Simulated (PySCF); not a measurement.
# Ways to converge the SCF of GeSe, part 2 of 2

PySCF 2.14.0; each run moves one setting of the base script, with the edits that it forces. Earlier steps stand in the parts before.

**6. Initial guess core**

Variant 4 changes initial guess: minao → core.

input.py reads:

```python
from pyscf import gto, scf, mp

mol = gto.M(
    atom='Ge 0 0 0; Se 0 0 2.616',
    basis='cc-pvdz-dk',
    charge=0,
    spin=0,
    symmetry=True,
    verbose=4,
)
mf = scf.RHF(mol)
mf = mf.sfx2c1e()
mf.init_guess = 'core'
mf.kernel()
mp.MP2(mf, frozen=18).kernel()
mf.dip_moment()
print('orbital energies (hartree):', mf.mo_energy[..., max(0, mol.nelec[1]-3):mol.nelec[0]+3].round(4))
```

Launch:

```
> python input.py
```

Output:

```text
[... 32 set-up lines left out, the same as in an earlier log ...]
initial guess = core
[... 19 set-up lines left out, the same as in an earlier log ...]
init E= -4524.63489270563
HOMO (A1) = -0.28139703134606  LUMO (E1y) = -0.0447411932891517  gap/eV = 6.43973
cycle= 1 E= -4524.79543128761  delta_E= -0.161  |g|= 0.533  |ddm|= 1.12
HOMO (E1y) = -0.218743284228522  LUMO (E1y) = -0.0728388376866989  gap/eV = 3.97026
cycle= 2 E= -4524.24850092439  delta_E= 0.547  |g|= 1.29  |ddm|= 1.92
HOMO (E1y) = -0.273023521742009  LUMO (E1y) = -0.048885310072232  gap/eV = 6.09911
cycle= 3 E= -4524.97169004742  delta_E= -0.723  |g|= 0.0663  |ddm|= 1.21
HOMO (E1y) = -0.299673622348089  LUMO (E1y) = -0.0253463707176574  gap/eV = 7.46482
cycle= 4 E= -4524.97432814875  delta_E= -0.00264  |g|= 0.0211  |ddm|= 0.109
HOMO (E1y) = -0.304930161525369  LUMO (E1y) = -0.0222530710314943  gap/eV = 7.69204
cycle= 5 E= -4524.97496536923  delta_E= -0.000637  |g|= 0.0108  |ddm|= 0.0562
HOMO (E1y) = -0.303442508161514  LUMO (E1y) = -0.022058546484832  gap/eV = 7.65685
cycle= 6 E= -4524.97517773685  delta_E= -0.000212  |g|= 0.00759  |ddm|= 0.0327
HOMO (E1y) = -0.30338408039255  LUMO (E1y) = -0.0227188276092409  gap/eV = 7.63729
cycle= 7 E= -4524.97530627559  delta_E= -0.000129  |g|= 0.00294  |ddm|= 0.033
HOMO (E1y) = -0.303234983581431  LUMO (E1y) = -0.0225175185513611  gap/eV = 7.63871
cycle= 8 E= -4524.97533722345  delta_E= -3.09e-05  |g|= 0.000712  |ddm|= 0.0257
HOMO (E1y) = -0.303366795134936  LUMO (E1y) = -0.0224058474308773  gap/eV = 7.64534
cycle= 9 E= -4524.97533747761  delta_E= -2.54e-07  |g|= 6.93e-05  |ddm|= 0.00118
HOMO (E1y) = -0.303371102369871  LUMO (E1y) = -0.0223942588034662  gap/eV = 7.64577
cycle= 10 E= -4524.97533747954  delta_E= -1.93e-09  |g|= 9.42e-06  |ddm|= 9.83e-05
HOMO (E1y) = -0.303373343970298  LUMO (E1y) = -0.0223943430457709  gap/eV = 7.64583
cycle= 11 E= -4524.97533747959  delta_E= -5e-11  |g|= 1.92e-06  |ddm|= 2.51e-05
HOMO (E1y) = -0.303373828049932  LUMO (E1y) = -0.0223940219323712  gap/eV = 7.64585
Extra cycle  E= -4524.97533747959  delta_E= -2.73e-12  |g|= 1.61e-06  |ddm|= 4.63e-06
converged SCF energy = -4524.97533747959

******** <class 'pyscf.mp.mp2.RMP2'> ********
nocc = 15, nmo = 36
frozen orbitals 18
E(RMP2) = -4525.21234206497  E_corr = -0.237004585381027
E(SCS-RMP2) = -4525.20163197178  E_corr = -0.226294492186333
E_corr(same-spin) = -0.0670511656971913
E_corr(oppo-spin) = -0.169953419683835
Dipole moment(X, Y, Z, Debye): -0.00000,  0.00000, -4.98526
orbital energies (hartree): [-0.3416 -0.3034 -0.3034 -0.0224 -0.0224  0.0779]
```

Wall time 1.5 s (1 thread, shared host).

Result: E(SCF) = -4524.975337 Eh (no change), 11 cycles, E(MP2) − E(SCF) = -0.23700 Eh, μ = 4.99 D (of the SCF density).

**7. Point-group symmetry off**

Variant 5 changes point-group symmetry: on → off.

input.py reads:

```python
from pyscf import gto, scf, mp

mol = gto.M(
    atom='Ge 0 0 0; Se 0 0 2.616',
    basis='cc-pvdz-dk',
    charge=0,
    spin=0,
    verbose=4,
)
mf = scf.RHF(mol)
mf = mf.sfx2c1e()
mf.kernel()
mp.MP2(mf, frozen=18).kernel()
mf.dip_moment()
print('orbital energies (hartree):', mf.mo_energy[..., max(0, mol.nelec[1]-3):mol.nelec[0]+3].round(4))
```

Launch:

```
> python input.py
```

Output:

```text
[... 7 set-up lines left out, the same as in an earlier log ...]
[INPUT] symmetry False subgroup None
[... 12 set-up lines left out, the same as in an earlier log ...]
******** <class 'pyscf.x2c.sfx2c1e.sfX2C1eRHF'> ********
method = sfX2C1eRHF
[... 18 set-up lines left out, the same as in an earlier log ...]
init E= -4524.63489270563
  HOMO = -0.281397031346063  LUMO = -0.044741193289365  gap/eV = 6.43973
cycle= 1 E= -4524.7954312876  delta_E= -0.161  |g|= 0.533  |ddm|= 1.12
  HOMO = -0.218743284215481  LUMO = -0.0728388377009856  gap/eV = 3.97026
cycle= 2 E= -4524.24850092437  delta_E= 0.547  |g|= 1.29  |ddm|= 1.92
  HOMO = -0.273023521733063  LUMO = -0.0488853100762507  gap/eV = 6.09911
cycle= 3 E= -4524.97169004742  delta_E= -0.723  |g|= 0.0663  |ddm|= 1.21
  HOMO = -0.2996736223396  LUMO = -0.0253463707203511  gap/eV = 7.46482
cycle= 4 E= -4524.97432814876  delta_E= -0.00264  |g|= 0.0211  |ddm|= 0.109
  HOMO = -0.304930161516857  LUMO = -0.0222530710335671  gap/eV = 7.69204
cycle= 5 E= -4524.97496536923  delta_E= -0.000637  |g|= 0.0108  |ddm|= 0.0562
  HOMO = -0.303442508152796  LUMO = -0.0220585464868237  gap/eV = 7.65685
cycle= 6 E= -4524.97517773685  delta_E= -0.000212  |g|= 0.00759  |ddm|= 0.0327
  HOMO = -0.303384080383313  LUMO = -0.022718827611557  gap/eV = 7.63729
cycle= 7 E= -4524.97530627559  delta_E= -0.000129  |g|= 0.00294  |ddm|= 0.033
  HOMO = -0.303234983571859  LUMO = -0.022517518553887  gap/eV = 7.63871
cycle= 8 E= -4524.97533722345  delta_E= -3.09e-05  |g|= 0.000712  |ddm|= 0.0257
  HOMO = -0.303366795124634  LUMO = -0.0224058474339619  gap/eV = 7.64534
cycle= 9 E= -4524.9753374776  delta_E= -2.54e-07  |g|= 6.93e-05  |ddm|= 0.00118
  HOMO = -0.303371102359579  LUMO = -0.0223942588061867  gap/eV = 7.64577
cycle= 10 E= -4524.97533747954  delta_E= -1.94e-09  |g|= 9.42e-06  |ddm|= 9.83e-05
  HOMO = -0.303373343960261  LUMO = -0.0223943430486486  gap/eV = 7.64583
cycle= 11 E= -4524.97533747959  delta_E= -4.82e-11  |g|= 1.92e-06  |ddm|= 2.51e-05
  HOMO = -0.303373828038856  LUMO = -0.0223940219349704  gap/eV = 7.64585
Extra cycle  E= -4524.97533747959  delta_E= -1.82e-12  |g|= 1.61e-06  |ddm|= 4.63e-06
converged SCF energy = -4524.97533747959

******** <class 'pyscf.mp.mp2.RMP2'> ********
nocc = 15, nmo = 36
frozen orbitals 18
E(RMP2) = -4525.21234206497  E_corr = -0.237004585376811
E(SCS-RMP2) = -4525.20163197177  E_corr = -0.226294492182579
E_corr(same-spin) = -0.0670511656956858
E_corr(oppo-spin) = -0.169953419681125
Dipole moment(X, Y, Z, Debye):  0.00000,  0.00000, -4.98526
orbital energies (hartree): [-0.3416 -0.3034 -0.3034 -0.0224 -0.0224  0.0779]
```

Wall time 1.5 s (1 thread, shared host).

This run: E(SCF) = -4524.975337 Eh (no change), 11 cycles, E(MP2) − E(SCF) = -0.23700 Eh, μ = 4.99 D (of the SCF density).

**8. Level shift 0.3 hartree**

Variant 6 changes level shift: none → 0.3 hartree.

input.py reads:

```python
from pyscf import gto, scf, mp

mol = gto.M(
    atom='Ge 0 0 0; Se 0 0 2.616',
    basis='cc-pvdz-dk',
    charge=0,
    spin=0,
    symmetry=True,
    verbose=4,
)
mf = scf.RHF(mol)
mf = mf.sfx2c1e()
mf.level_shift = 0.3
mf.kernel()
mp.MP2(mf, frozen=18).kernel()
mf.dip_moment()
print('orbital energies (hartree):', mf.mo_energy[..., max(0, mol.nelec[1]-3):mol.nelec[0]+3].round(4))
```

Launch:

```
> python input.py
```

Output:

```text
[... 34 set-up lines left out, the same as in an earlier log ...]
level_shift factor = 0.3
[... 17 set-up lines left out, the same as in an earlier log ...]
init E= -4524.63489270563
HOMO (A1) = -0.165611164955539  LUMO (E1y) = 0.162201675306239  gap/eV = 8.92024
cycle= 1 E= -4524.78712266731  delta_E= -0.152  |g|= 0.545  |ddm|=  1.1
HOMO (E1y) = -0.175729834710301  LUMO (E1y) = 0.185653082056628  gap/eV = 9.83373
cycle= 2 E= -4524.96064000984  delta_E= -0.174  |g|= 0.228  |ddm|= 0.925
HOMO (E1y) = -0.283952274678513  LUMO (E1y) = 0.2609568981143  gap/eV = 14.82773
cycle= 3 E= -4524.97082979319  delta_E= -0.0102  |g|= 0.102  |ddm|= 0.206
HOMO (E1y) = -0.299197921076586  LUMO (E1y) = 0.274540537840887  gap/eV = 15.61222
cycle= 4 E= -4524.97430594758  delta_E= -0.00348  |g|= 0.0384  |ddm|= 0.104
HOMO (E1y) = -0.304580047999863  LUMO (E1y) = 0.278360617782604  gap/eV = 15.86262
cycle= 5 E= -4524.97505534115  delta_E= -0.000749  |g|= 0.0106  |ddm|= 0.0571
HOMO (E1y) = -0.303533363288095  LUMO (E1y) = 0.277902572567062  gap/eV = 15.82168
cycle= 6 E= -4524.97518436129  delta_E= -0.000129  |g|= 0.00582  |ddm|= 0.0196
HOMO (E1y) = -0.303591697453753  LUMO (E1y) = 0.277471566522897  gap/eV = 15.81154
cycle= 7 E= -4524.97525129284  delta_E= -6.69e-05  |g|= 0.00418  |ddm|= 0.0146
HOMO (E1y) = -0.303242394004887  LUMO (E1y) = 0.277530914918703  gap/eV = 15.80365
cycle= 8 E= -4524.97530169548  delta_E= -5.04e-05  |g|= 0.00293  |ddm|= 0.0166
HOMO (E1y) = -0.303260572304886  LUMO (E1y) = 0.277521133921881  gap/eV = 15.80388
cycle= 9 E= -4524.97532529477  delta_E= -2.36e-05  |g|= 0.00227  |ddm|= 0.0128
HOMO (E1y) = -0.303417311081843  LUMO (E1y) = 0.277619857178483  gap/eV = 15.81083
cycle= 10 E= -4524.97533376807  delta_E= -8.47e-06  |g|= 0.00138  |ddm|= 0.00753
HOMO (E1y) = -0.303414958601326  LUMO (E1y) = 0.277616727877237  gap/eV = 15.81068
cycle= 11 E= -4524.97533645305  delta_E= -2.68e-06  |g|= 0.000834  |ddm|= 0.00444
HOMO (E1y) = -0.303402022187705  LUMO (E1y) = 0.277622830920643  gap/eV = 15.81049
cycle= 12 E= -4524.97533721269  delta_E= -7.6e-07  |g|= 0.000448  |ddm|= 0.00218
HOMO (E1y) = -0.303386501264289  LUMO (E1y) = 0.277610884419507  gap/eV = 15.80974
cycle= 13 E= -4524.97533740802  delta_E= -1.95e-07  |g|= 0.000252  |ddm|= 0.00105
HOMO (E1y) = -0.303377115654914  LUMO (E1y) = 0.277608004509846  gap/eV = 15.80941
cycle= 14 E= -4524.97533745912  delta_E= -5.11e-08  |g|= 0.000147  |ddm|= 0.000479
HOMO (E1y) = -0.303375515061129  LUMO (E1y) = 0.277606314412903  gap/eV = 15.80932
cycle= 15 E= -4524.97533747397  delta_E= -1.49e-08  |g|= 7.98e-05  |ddm|= 0.000229
HOMO (E1y) = -0.303374392306327  LUMO (E1y) = 0.277605663339471  gap/eV = 15.80927
cycle= 16 E= -4524.975337478  delta_E= -4.03e-09  |g|= 4.41e-05  |ddm|= 0.000109
HOMO (E1y) = -0.303373671309076  LUMO (E1y) = 0.277605736105604  gap/eV = 15.80925
cycle= 17 E= -4524.97533747914  delta_E= -1.15e-09  |g|= 2.4e-05  |ddm|= 5.43e-05
HOMO (E1y) = -0.303373656005812  LUMO (E1y) = 0.277605711034023  gap/eV = 15.80925
cycle= 18 E= -4524.97533747947  delta_E= -3.25e-10  |g|= 1.29e-05  |ddm|= 2.73e-05
HOMO (E1y) = -0.303376200186526  LUMO (E1y) = -0.0223927929197556  gap/eV = 7.64595
Extra cycle  E= -4524.97533747947  delta_E=    0  |g|= 1.68e-05  |ddm|= 3.58e-05
converged SCF energy = -4524.97533747947

******** <class 'pyscf.mp.mp2.RMP2'> ********
nocc = 15, nmo = 36
frozen orbitals 18
E(RMP2) = -4525.21234161862  E_corr = -0.237004139153579
E(SCS-RMP2) = -4525.20163152601  E_corr = -0.226294046540389
E_corr(same-spin) = -0.0670510620506603
E_corr(oppo-spin) = -0.169953077102919
Dipole moment(X, Y, Z, Debye): -0.00000,  0.00000, -4.98550
orbital energies (hartree): [-0.3416 -0.3034 -0.3034 -0.0224 -0.0224  0.0779]
```

Run time: 1.6 s. Hardware: 1 thread, shared host.

This run: E(SCF) = -4524.975337 Eh (no change), 18 cycles, E(MP2) − E(SCF) = -0.23700 Eh, μ = 4.99 D (of the SCF density).

**9. Comparison**

The summary covers parts 1 to 2.

```
                        run  E(SCF) (hartree)  from base (eV)   cycles  gap (eV)  SCF dipole (D)                           after the SCF
                       base      -4524.975337               0       11      7.65            4.99  MP2 correlation -6.449 eV, core frozen
              DIIS space 20      -4524.975337          0.0000       11      7.65            4.99  MP2 correlation -6.449 eV, core frozen
smearing width 0.05 hartree      -4524.887911         +2.3790       18       n/a            4.31                                     n/a
     second-order solver on      -4524.975337          0.0000  4 macro      7.65            4.99  MP2 correlation -6.449 eV, core frozen
         initial guess core      -4524.975337          0.0000       11      7.65            4.99  MP2 correlation -6.449 eV, core frozen
   point-group symmetry off      -4524.975337          0.0000       11      7.65            4.99  MP2 correlation -6.449 eV, core frozen
    level shift 0.3 hartree      -4524.975337          0.0000       18      7.65            4.99  MP2 correlation -6.449 eV, core frozen
```

Wall time on 1 thread, shared host, start-up included: base 1.6 s; DIIS space 20 1.5 s; smearing width 0.05 hartree 1.5 s; second-order solver on 1.6 s; initial guess core 1.5 s; point-group symmetry off 1.5 s; level shift 0.3 hartree 1.6 s.

Distance from each run's final energy (log10 hartree) by cycle:

```
                        run  cycle 1  cycle 2  cycle 3  cycle 5  cycle 8  cycle 12
                       base     -0.7     -0.1     -2.4     -3.4     -6.6      done
              DIIS space 20     -0.7     -0.1     -2.4     -3.4     -6.6      done
smearing width 0.05 hartree     -0.9     -0.4     -1.5     -4.4     -4.3      -7.8
     second-order solver on     -1.6     -3.6    -10.1     done     done      done
         initial guess core     -0.7     -0.1     -2.4     -3.4     -6.6      done
   point-group symmetry off     -0.7     -0.1     -2.4     -3.4     -6.6      done
    level shift 0.3 hartree     -0.7     -1.8     -2.3     -3.5     -4.4      -6.6
```

With DIIS space 20 or second-order solver on or initial guess core or point-group symmetry off or level shift 0.3 hartree the SCF ends at the base energy. PySCF falls back to minao for a guess that it doesn't know or can't read, so that run repeats the base. The base needs 11 cycles and the run with level shift 0.3 hartree needs 18.
